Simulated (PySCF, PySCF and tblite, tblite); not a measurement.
# 1-(trifluoromethyl)vinyl acetate (C5H5F3O2): a path driven as rotation about a bond, and NMR exchange, part 2 of 3

PySCF and tblite. Atoms count from 0. The steps go on from the part before.

## Step 11: Shieldings, saddle of leg 1: PBE0/pcSseg-1

The job: settings as JSON, then the geometry in Å.

```
{"job": {"kind": "nmr", "xc": "PBE0", "basis": "pcSseg-1", "pop": false}, "charge": 0, "multiplicity": 1}
C     -0.681355    -0.783105    -1.272150
C      0.332462    -0.701862    -0.423614
O      0.298201    -0.321607     0.878517
C     -0.864062     0.264336     1.400498
C     -0.928714     1.730740     1.122640
O     -1.625084    -0.379153     2.044273
C      1.760015    -1.032265    -0.819431
F      2.289268    -1.999911    -0.067291
F      1.851342    -1.431930    -2.093071
F      2.558917     0.039583    -0.695588
H     -1.686749    -0.550863    -0.969423
H     -0.525273    -1.106348    -2.283465
H     -0.811592     1.921101     0.057702
H     -0.098763     2.213088     1.637903
H     -1.868612     2.138198     1.482501
```

Standard output:

```text
coarse grid: 13960 points
cycle   1  E = -642.3964028052  dE =  1.854e+00  |g| = 1.249e+00  |ddm| = 3.511e+00
cycle   2  E = -641.8190208063  dE =  5.774e-01  |g| = 2.206e+00  |ddm| = 2.020e+00
cycle   3  E = -642.6547514849  dE = -8.357e-01  |g| = 3.499e-01  |ddm| = 1.503e+00
cycle   4  E = -642.6764689618  dE = -2.172e-02  |g| = 1.089e-01  |ddm| = 2.944e-01
cycle   5  E = -642.6782675284  dE = -1.799e-03  |g| = 3.262e-02  |ddm| = 7.326e-02
cycle   6  E = -642.6784827925  dE = -2.153e-04  |g| = 9.056e-03  |ddm| = 2.637e-02
cycle   7  E = -642.6784977956  dE = -1.500e-05  |g| = 3.799e-03  |ddm| = 9.073e-03
cycle   8  E = -642.6785004939  dE = -2.698e-06  |g| = 6.623e-04  |ddm| = 2.562e-03
final grid: 140128 points
cycle   9  E = -642.7788964947  dE = -4.106e-05  |g| = 1.407e-02  |ddm| = 3.005e-02
cycle  10  E = -642.7788298035  dE =  6.669e-05  |g| = 2.390e-02  |ddm| = 2.237e-02
cycle  11  E = -642.7789316196  dE = -1.018e-04  |g| = 2.442e-03  |ddm| = 1.476e-02
cycle  12  E = -642.7789326580  dE = -1.038e-06  |g| = 5.236e-04  |ddm| = 1.631e-03
cycle  13  E = -642.7789326969  dE = -3.891e-08  |g| = 2.391e-04  |ddm| = 5.616e-04
cycle  14  E = -642.7789327081  dE = -1.113e-08  |g| = 7.707e-05  |ddm| = 2.162e-04
cycle  15  E = -642.7789327092  dE = -1.134e-09  |g| = 1.745e-05  |ddm| = 5.782e-05
cycle  16  E = -642.7789327093  dE = -7.321e-11  |g| = 3.706e-06  |ddm| = 1.677e-05
converged SCF energy = -642.7789327093

GIAO shielding tensors (ppm)
atom      isotropic    diamagn.    paramagn.     s11        s22        s33       span
  0 C       91.916     257.821    -165.905      0.598    100.707    174.441    173.843
  1 C       29.723     255.376    -225.653    -78.043     68.273     98.940    176.983
  2 O       90.125     408.030    -317.905     23.838    102.711    143.826    119.988
  3 C       10.245     249.132    -238.888   -113.134     61.188     82.680    195.814
  4 C      164.899     251.874     -86.974    143.256    158.595    192.847     49.591
  5 O     -223.594     398.781    -622.375   -579.106   -347.280    255.604    834.710
  6 C       58.340     241.036    -182.697     49.106     61.197     64.717     15.610
  7 F      257.584     470.863    -213.278    176.140    255.402    341.211    165.071
  8 F      264.699     471.082    -206.383    186.385    254.564    353.147    166.763
  9 F      253.434     474.100    -220.666    170.462    246.350    343.490    173.028
 10 H       27.313      32.547      -5.234     24.869     25.489     31.581      6.712
 11 H       26.546      30.675      -4.130     24.170     25.307     30.160      5.990
 12 H       29.129      31.665      -2.536     25.053     30.430     31.904      6.851
 13 H       29.249      28.893       0.356     25.429     28.204     34.114      8.685
 14 H       29.664      27.997       1.667     25.655     27.527     35.810     10.156
```

It took 43 s on 1 thread of Intel Xeon Platinum 8259CL at 2.50GHz, shared host; peak memory 1 GiB.

Key values: HOMO -7.99 eV, LUMO -0.98 eV; dipole 3.35 D.

## Step 12: Shieldings, end: PBE0/pcSseg-1

The job: settings as JSON, then the geometry in Å.

```
{"job": {"kind": "nmr", "xc": "PBE0", "basis": "pcSseg-1", "pop": false}, "charge": 0, "multiplicity": 1}
C     -0.231803    -0.249079    -1.226252
C      0.509653    -0.129434    -0.135992
O      0.019766    -0.154415     1.139182
C     -0.379169     0.967259     1.825601
C     -0.258927     2.272406     1.092388
O     -0.790478     0.826612     2.932763
C      2.029920    -0.081333    -0.209583
F      2.582703    -1.290652    -0.068353
F      2.453536     0.401605    -1.387178
F      2.554062     0.704025     0.739929
H     -1.303227    -0.315237    -1.156890
H      0.216011    -0.293126    -2.201957
H     -0.789484     2.230018     0.143413
H      0.789148     2.492245     0.896333
H     -0.677470     3.059270     1.712790
```

Standard output:

```text
coarse grid: 13960 points
cycle   1  E = -642.3957433741  dE =  1.860e+00  |g| = 1.263e+00  |ddm| = 3.502e+00
cycle   2  E = -641.7400095586  dE =  6.557e-01  |g| = 2.302e+00  |ddm| = 2.233e+00
cycle   3  E = -642.6569116789  dE = -9.169e-01  |g| = 3.651e-01  |ddm| = 1.683e+00
cycle   4  E = -642.6806348606  dE = -2.372e-02  |g| = 1.144e-01  |ddm| = 3.041e-01
cycle   5  E = -642.6826253600  dE = -1.990e-03  |g| = 3.291e-02  |ddm| = 7.752e-02
cycle   6  E = -642.6828469994  dE = -2.216e-04  |g| = 8.114e-03  |ddm| = 2.600e-02
cycle   7  E = -642.6828579255  dE = -1.093e-05  |g| = 3.270e-03  |ddm| = 7.310e-03
cycle   8  E = -642.6828597831  dE = -1.858e-06  |g| = 7.529e-04  |ddm| = 2.492e-03
final grid: 140128 points
cycle   9  E = -642.7823115690  dE = -4.462e-05  |g| = 1.338e-02  |ddm| = 3.034e-02
cycle  10  E = -642.7822561023  dE =  5.547e-05  |g| = 2.218e-02  |ddm| = 2.200e-02
cycle  11  E = -642.7823430903  dE = -8.699e-05  |g| = 2.443e-03  |ddm| = 1.452e-02
cycle  12  E = -642.7823441263  dE = -1.036e-06  |g| = 5.593e-04  |ddm| = 1.744e-03
cycle  13  E = -642.7823441767  dE = -5.035e-08  |g| = 1.967e-04  |ddm| = 5.571e-04
cycle  14  E = -642.7823441843  dE = -7.642e-09  |g| = 6.175e-05  |ddm| = 1.759e-04
cycle  15  E = -642.7823441850  dE = -6.476e-10  |g| = 1.793e-05  |ddm| = 4.642e-05
converged SCF energy = -642.7823441850

GIAO shielding tensors (ppm)
atom      isotropic    diamagn.    paramagn.     s11        s22        s33       span
  0 C       69.050     256.414    -187.364    -39.145     78.529    167.767    206.912
  1 C       28.700     256.898    -228.198    -82.888     71.673     97.314    180.203
  2 O       75.665     405.079    -329.414    -99.574    107.725    218.843    318.417
  3 C       16.946     246.102    -229.156    -94.540     64.057     81.322    175.861
  4 C      166.562     253.049     -86.486    147.426    166.247    186.015     38.589
  5 O     -147.536     397.032    -544.567   -464.164   -236.530    258.088    722.252
  6 C       57.746     242.978    -185.232     48.703     60.251     64.284     15.581
  7 F      244.640     471.365    -226.725    164.843    234.908    334.168    169.324
  8 F      255.800     473.340    -217.540    178.615    239.755    349.030    170.415
  9 F      263.635     472.806    -209.171    184.217    263.706    342.984    158.767
 10 H       26.061      31.998      -5.937     22.692     24.965     30.526      7.834
 11 H       25.687      30.776      -5.089     22.569     24.348     30.146      7.577
 12 H       29.281      31.536      -2.254     24.466     30.529     32.849      8.383
 13 H       29.653      29.819      -0.166     24.716     30.538     33.704      8.988
 14 H       29.727      26.753       2.975     25.585     27.658     35.939     10.355
```

Wall time 42 s (1 thread of Intel Xeon Platinum 8259CL at 2.50GHz, shared host); peak memory 1 GiB.

This run: HOMO -8.27 eV, LUMO -1.23 eV; dipole 4.08 D.

## Step 13: Single-point energy, minimum 1: PBE0/pcSseg-1

The job: settings as JSON, then the geometry in Å.

```
{"job": {"kind": "sp", "xc": "PBE0", "basis": "pcSseg-1", "pop": false}, "charge": 0, "multiplicity": 1}
C     -0.261578    -0.618747    -1.205568
C      0.378232    -0.203500    -0.122193
O     -0.206253    -0.120937     1.105895
C     -0.390469     1.055212     1.795119
C     -0.035299     2.321086     1.070575
O     -0.835932     0.988829     2.896508
C      1.871044     0.096011    -0.186266
F      2.554482    -0.908513    -0.746408
F      2.127111     1.186291    -0.937972
F      2.406633     0.324457     1.013673
H     -1.311422    -0.846385    -1.167133
H      0.256053    -0.754351    -2.137448
H     -0.310203     2.269715     0.018788
H      1.037563     2.495011     1.146097
H     -0.545907     3.151062     1.551007
```

Standard output:

```text
coarse grid: 13960 points
cycle   1  E = -642.3876793488  dE =  1.869e+00  |g| = 1.272e+00  |ddm| = 3.499e+00
cycle   2  E = -641.7108159248  dE =  6.769e-01  |g| = 2.334e+00  |ddm| = 2.209e+00
cycle   3  E = -642.6535073002  dE = -9.427e-01  |g| = 3.609e-01  |ddm| = 1.660e+00
cycle   4  E = -642.6765565495  dE = -2.305e-02  |g| = 1.172e-01  |ddm| = 3.020e-01
cycle   5  E = -642.6786658373  dE = -2.109e-03  |g| = 3.302e-02  |ddm| = 7.898e-02
cycle   6  E = -642.6788901349  dE = -2.243e-04  |g| = 7.823e-03  |ddm| = 2.539e-02
cycle   7  E = -642.6789002043  dE = -1.007e-05  |g| = 3.115e-03  |ddm| = 6.748e-03
cycle   8  E = -642.6789018616  dE = -1.657e-06  |g| = 7.280e-04  |ddm| = 2.367e-03
final grid: 140128 points
cycle   9  E = -642.7799026384  dE = -4.446e-05  |g| = 1.421e-02  |ddm| = 3.134e-02
cycle  10  E = -642.7798408183  dE =  6.182e-05  |g| = 2.350e-02  |ddm| = 2.274e-02
cycle  11  E = -642.7799381292  dE = -9.731e-05  |g| = 2.550e-03  |ddm| = 1.493e-02
cycle  12  E = -642.7799392613  dE = -1.132e-06  |g| = 5.680e-04  |ddm| = 1.796e-03
cycle  13  E = -642.7799393128  dE = -5.152e-08  |g| = 2.183e-04  |ddm| = 5.763e-04
cycle  14  E = -642.7799393221  dE = -9.367e-09  |g| = 5.993e-05  |ddm| = 1.836e-04
cycle  15  E = -642.7799393227  dE = -5.800e-10  |g| = 1.923e-05  |ddm| = 4.507e-05
converged SCF energy = -642.7799393227
```

It took 23 s on 1 thread of Intel Xeon Platinum 8259CL at 2.50GHz, shared host; peak memory 0.68 GiB.

Key values: HOMO -8.22 eV, LUMO -1.28 eV; dipole 3.56 D.

Single-point energy, saddle of leg 2: PBE0/pcSseg-1:

The job: settings as JSON, then the geometry in Å.

```
{"job": {"kind": "sp", "xc": "PBE0", "basis": "pcSseg-1", "pop": false}, "charge": 0, "multiplicity": 1}
C     -0.785194    -0.993771    -1.478023
C      0.015545    -0.845033    -0.434251
O     -0.405303    -0.842833     0.865595
C     -0.701242     0.287607     1.585360
C     -0.621326     1.607789     0.872290
O     -1.024648     0.149638     2.722661
C      1.530308    -0.788324    -0.580556
F      2.109940    -1.960979    -0.305444
F      1.898236    -0.455546    -1.826231
F      2.075509     0.121063     0.238942
H     -1.850529    -1.055243    -1.344470
H     -0.393792    -1.064441    -2.476171
H     -0.186374     1.533621    -0.119934
H     -0.033297     2.289689     1.482723
H     -1.627833     2.016762     0.797508
```

Standard output:

```text
coarse grid: 13960 points
cycle   1  E = -642.3930506716  dE =  1.862e+00  |g| = 1.265e+00  |ddm| = 3.500e+00
cycle   2  E = -641.7244353384  dE =  6.686e-01  |g| = 2.317e+00  |ddm| = 2.210e+00
cycle   3  E = -642.6544991739  dE = -9.301e-01  |g| = 3.718e-01  |ddm| = 1.669e+00
cycle   4  E = -642.6791148924  dE = -2.462e-02  |g| = 1.145e-01  |ddm| = 3.060e-01
cycle   5  E = -642.6810982562  dE = -1.983e-03  |g| = 3.307e-02  |ddm| = 7.737e-02
cycle   6  E = -642.6813214573  dE = -2.232e-04  |g| = 8.216e-03  |ddm| = 2.599e-02
cycle   7  E = -642.6813325693  dE = -1.111e-05  |g| = 3.298e-03  |ddm| = 7.307e-03
cycle   8  E = -642.6813344589  dE = -1.890e-06  |g| = 7.520e-04  |ddm| = 2.479e-03
final grid: 140128 points
cycle   9  E = -642.7815138883  dE = -4.380e-05  |g| = 1.349e-02  |ddm| = 2.757e-02
cycle  10  E = -642.7814599242  dE =  5.396e-05  |g| = 2.209e-02  |ddm| = 2.153e-02
cycle  11  E = -642.7815457678  dE = -8.584e-05  |g| = 2.392e-03  |ddm| = 1.414e-02
cycle  12  E = -642.7815467578  dE = -9.900e-07  |g| = 5.410e-04  |ddm| = 1.681e-03
cycle  13  E = -642.7815468039  dE = -4.613e-08  |g| = 2.055e-04  |ddm| = 5.381e-04
cycle  14  E = -642.7815468122  dE = -8.322e-09  |g| = 5.879e-05  |ddm| = 1.770e-04
cycle  15  E = -642.7815468128  dE = -5.587e-10  |g| = 1.809e-05  |ddm| = 4.404e-05
converged SCF energy = -642.7815468128
```

Wall time 23 s (1 thread of Intel Xeon Platinum 8259CL at 2.50GHz, shared host); peak memory 0.67 GiB.

This run: HOMO -8.26 eV, LUMO -1.20 eV; dipole 4.10 D.

## Step 14: The path in numbers

The job: settings as JSON, then the geometry in Å.

```
{"job": {"smiles": "C=C(OC(C)=O)C(F)(F)F", "charge": 0, "mult": 1, "motion": "rotation", "what": "ester", "atoms": [3, 2], "drives": [{"terms": [["t", [4, 3, 2, 1], 0.5], ["t", [5, 3, 2, 1], 0.5]], "by": 180, "n": 12}], "study": "path", "level": {"kind": "nmr", "xc": "PBE0", "basis": "pcSseg-1"}, "fields": [250, 300, 700], "first": 3, "seed": 0, "kind": "path"}, "charge": 0, "multiplicity": 1}
C     -0.245140    -0.776260    -0.936859
C      0.701557    -0.034078    -0.386686
O      0.598051     0.991529     0.520066
C     -0.580666     1.436893     1.031405
C     -0.304719     2.560263     1.984970
O     -1.654368     0.990696     0.752819
C      2.174907    -0.224083    -0.706218
F      2.888447    -0.523394     0.388208
F      2.383325    -1.208750    -1.585860
F      2.719038     0.884217    -1.227922
H     -1.283751    -0.632504    -0.703242
H      0.018622    -1.546996    -1.638277
H      0.217068     3.358909     1.462767
H      0.341334     2.205484     2.784725
H     -1.239694     2.928670     2.394965
```

Standard output:

```text
stationary points (kcal/mol above the start)
  n  kind          group   xTB      DFT    lowest mode
  0  minimum      Cs       0.00     0.00      22.6
  1  saddle       C1       9.67     8.19     -87.2
  2  intermediate C1       6.73     7.19      42.2
  3  saddle       C1       7.78     6.32    -110.8
  4  minimum      C1       7.00     5.78      -9.8

GFN2-xTB energies: T/K, barrier G, reaction G (kcal/mol), k forward, k back (1/s)
 150.00     9.62     7.02     0.0596   5.09e+08
 200.00     9.75     7.05        183   4.66e+09
 250.00     9.89     7.08   2.32e+04   1.78e+10
 298.15    10.03     7.09   5.37e+05   4.25e+10
 350.00    10.19     7.11   6.05e+06   8.29e+10
 400.00    10.34     7.12   3.47e+07   1.34e+11
 500.00    10.67     7.12   4.03e+08   2.61e+11

PBE0/pcSseg-1 + D3(BJ) energies: T/K, barrier G, reaction G (kcal/mol), k forward, k back (1/s)
 150.00     8.14     5.80       8.65   1.23e+09
 200.00     8.27     5.83   7.66e+03   9.04e+09
 250.00     8.40     5.86    4.6e+05   3.02e+10
 298.15     8.54     5.87   6.56e+06   6.61e+10
 350.00     8.70     5.89    5.1e+07   1.21e+11
 400.00     8.86     5.89   2.24e+08   1.86e+11
 500.00     9.19     5.90   1.79e+09    3.4e+11
```

Barriers by level (kcal/mol; entropies in cal/(mol K)). Zero-point and thermal terms come from xTB in every row. ΔG‡ leaves symmetry out; the rate counts equivalent paths (a factor of 2) and all 2 saddles; effective ΔG‡, where given, is the barrier that would give that rate by Eyring's equation alone:

```csv
level,ΔE‡,with zero-point,ΔH‡,ΔS‡,ΔG‡ (298 K),ΔE of reaction,k at 298 K (1/s),effective ΔG‡
GFN2-xTB,9.67,9.36,8.88,-3.9,10.03,7.00,5.4e+05,9.64
PBE0/pcSseg-1 + D3(BJ),8.19,7.88,7.39,-3.9,8.54,5.78,6.6e+06,8.15
```

Sites that the driver pairs across this motion, and where their lines would merge (no couplings; faster rotations, inversion at nitrogen or exchange between molecules can average them sooner):

```
nucleus                      sites: shielding (ppm)  proton frequency (MHz)  spread (Hz)  coalescence (K)  lines at 298 K
    19F  F7, F8, F9: 259.9; F7, F8, F9 (end): 254.7                     700         3443        not given               –
    17O                    O2: 98.7; O2 (end): 75.7                     700         2186        not given               –
    13C                    C0: 76.7; C0 (end): 69.0                     700         1355        not given               –
    17O                O5: -136.2; O5 (end): -147.5                     700         1077        not given               –
     1H                H10: 24.55; H10 (end): 26.06                     700         1061        not given               –
    13C                    C1: 34.5; C1 (end): 28.7                     700         1025        not given               –
    13C                    C3: 12.3; C3 (end): 16.9                     700          823        not given               –
    13C                  C4: 162.5; C4 (end): 166.6                     700          721        not given               –
```

A dash: the driver gave no coalescence for this row (it judged the minor form too scarce).

Rows that set an atom against itself at the end compare its shielding in the two forms.

Lines of quadrupolar nuclei are broad, so their coalescence could hardly be seen.

## Step 15: Shieldings, start: CAM-B3LYP/pcSseg-1

The job: settings as JSON, then the geometry in Å.

```
{"job": {"kind": "nmr", "xc": "CAM-B3LYP", "basis": "pcSseg-1", "pop": false}, "charge": 0, "multiplicity": 1}
C     -0.245140    -0.776260    -0.936859
C      0.701557    -0.034078    -0.386686
O      0.598051     0.991529     0.520066
C     -0.580666     1.436893     1.031405
C     -0.304719     2.560263     1.984970
O     -1.654368     0.990696     0.752819
C      2.174907    -0.224083    -0.706218
F      2.888447    -0.523394     0.388208
F      2.383325    -1.208750    -1.585860
F      2.719038     0.884217    -1.227922
H     -1.283751    -0.632504    -0.703242
H      0.018622    -1.546996    -1.638277
H      0.217068     3.358909     1.462767
H      0.341334     2.205484     2.784725
H     -1.239694     2.928670     2.394965
```

Standard output:

```text
coarse grid: 13960 points
cycle   1  E = -642.8175741495  dE =  2.029e+00  |g| = 1.338e+00  |ddm| = 3.471e+00
cycle   2  E = -642.5108604918  dE =  3.067e-01  |g| = 1.955e+00  |ddm| = 1.772e+00
cycle   3  E = -643.1323493621  dE = -6.215e-01  |g| = 2.403e-01  |ddm| = 1.165e+00
cycle   4  E = -643.1410884389  dE = -8.739e-03  |g| = 9.969e-02  |ddm| = 1.902e-01
cycle   5  E = -643.1426904484  dE = -1.602e-03  |g| = 1.685e-02  |ddm| = 5.986e-02
cycle   6  E = -643.1427448002  dE = -5.435e-05  |g| = 4.725e-03  |ddm| = 1.381e-02
cycle   7  E = -643.1427500234  dE = -5.223e-06  |g| = 1.381e-03  |ddm| = 5.293e-03
final grid: 140128 points
cycle   8  E = -643.2529442304  dE = -3.834e-05  |g| = 6.126e-03  |ddm| = 1.668e-02
cycle   9  E = -643.2529417205  dE =  2.510e-06  |g| = 7.435e-03  |ddm| = 7.204e-03
cycle  10  E = -643.2529507980  dE = -9.077e-06  |g| = 6.853e-04  |ddm| = 3.973e-03
cycle  11  E = -643.2529508704  dE = -7.245e-08  |g| = 2.744e-04  |ddm| = 5.029e-04
cycle  12  E = -643.2529508807  dE = -1.029e-08  |g| = 1.287e-04  |ddm| = 2.414e-04
cycle  13  E = -643.2529508839  dE = -3.163e-09  |g| = 2.146e-05  |ddm| = 8.696e-05
cycle  14  E = -643.2529508840  dE = -9.413e-11  |g| = 9.124e-06  |ddm| = 2.066e-05
converged SCF energy = -643.2529508840

GIAO shielding tensors (ppm)
atom      isotropic    diamagn.    paramagn.     s11        s22        s33       span
  0 C       72.375     258.532    -186.157    -35.392     77.673    174.842    210.234
  1 C       29.314     256.459    -227.146    -79.740     74.132     93.549    173.289
  2 O      104.635     406.921    -302.286    -75.168    149.946    239.126    314.294
  3 C        6.557     249.358    -242.800   -106.950     60.506     66.116    173.066
  4 C      160.177     247.860     -87.683    135.544    152.392    192.596     57.052
  5 O     -140.240     406.526    -546.767   -457.863   -234.378    271.520    729.383
  6 C       54.106     241.989    -187.883     45.675     56.494     60.149     14.474
  7 F      256.987     473.456    -216.469    172.021    253.023    345.916    173.895
  8 F      268.874     472.911    -204.037    187.556    263.958    355.107    167.552
  9 F      256.881     472.274    -215.393    171.891    252.861    345.891    174.000
 10 H       24.631      33.272      -8.642     20.126     24.669     29.097      8.971
 11 H       25.909      31.645      -5.736     23.552     23.937     30.238      6.686
 12 H       29.333      27.853       1.480     25.561     28.866     33.571      8.011
 13 H       29.328      28.393       0.935     25.579     28.828     33.575      7.996
 14 H       29.842      26.485       3.356     25.684     28.130     35.711     10.026
```

Wall time 56 s (1 thread of Intel Xeon Platinum 8259CL at 2.50GHz, shared host); peak memory 1.1 GiB.

This run: HOMO -9.53 eV, LUMO 0.21 eV; dipole 1.54 D.

## Step 16: Single-point energy, saddle of leg 1: CAM-B3LYP/pcSseg-1

The job: settings as JSON, then the geometry in Å.

```
{"job": {"kind": "sp", "xc": "CAM-B3LYP", "basis": "pcSseg-1", "pop": false}, "charge": 0, "multiplicity": 1}
C     -0.681355    -0.783105    -1.272150
C      0.332462    -0.701862    -0.423614
O      0.298201    -0.321607     0.878517
C     -0.864062     0.264336     1.400498
C     -0.928714     1.730740     1.122640
O     -1.625084    -0.379153     2.044273
C      1.760015    -1.032265    -0.819431
F      2.289268    -1.999911    -0.067291
F      1.851342    -1.431930    -2.093071
F      2.558917     0.039583    -0.695588
H     -1.686749    -0.550863    -0.969423
H     -0.525273    -1.106348    -2.283465
H     -0.811592     1.921101     0.057702
H     -0.098763     2.213088     1.637903
H     -1.868612     2.138198     1.482501
```

Standard output:

```text
coarse grid: 13960 points
cycle   1  E = -642.7910243607  dE =  2.033e+00  |g| = 1.358e+00  |ddm| = 3.470e+00
cycle   2  E = -642.4565629833  dE =  3.345e-01  |g| = 2.017e+00  |ddm| = 1.862e+00
cycle   3  E = -643.1175606052  dE = -6.610e-01  |g| = 2.348e-01  |ddm| = 1.205e+00
cycle   4  E = -643.1258115198  dE = -8.251e-03  |g| = 1.044e-01  |ddm| = 1.895e-01
cycle   5  E = -643.1275468231  dE = -1.735e-03  |g| = 1.937e-02  |ddm| = 6.347e-02
cycle   6  E = -643.1276193920  dE = -7.257e-05  |g| = 6.187e-03  |ddm| = 1.619e-02
cycle   7  E = -643.1276275980  dE = -8.206e-06  |g| = 2.492e-03  |ddm| = 6.450e-03
final grid: 140128 points
cycle   8  E = -643.2390141666  dE = -3.798e-05  |g| = 7.196e-03  |ddm| = 1.815e-02
cycle   9  E = -643.2390071348  dE =  7.032e-06  |g| = 9.751e-03  |ddm| = 9.299e-03
cycle  10  E = -643.2390233454  dE = -1.621e-05  |g| = 7.804e-04  |ddm| = 5.549e-03
cycle  11  E = -643.2390234386  dE = -9.323e-08  |g| = 3.183e-04  |ddm| = 5.518e-04
cycle  12  E = -643.2390234529  dE = -1.431e-08  |g| = 1.336e-04  |ddm| = 2.872e-04
cycle  13  E = -643.2390234564  dE = -3.483e-09  |g| = 2.711e-05  |ddm| = 9.701e-05
cycle  14  E = -643.2390234565  dE = -1.357e-10  |g| = 1.103e-05  |ddm| = 2.664e-05
converged SCF energy = -643.2390234565
```

Wall time 26 s (1 thread of Intel Xeon Platinum 8259CL at 2.50GHz, shared host); peak memory 0.78 GiB.

Key values: HOMO -9.35 eV, LUMO 0.29 eV; dipole 3.39 D.

(Part 2 of 3 ends here.)
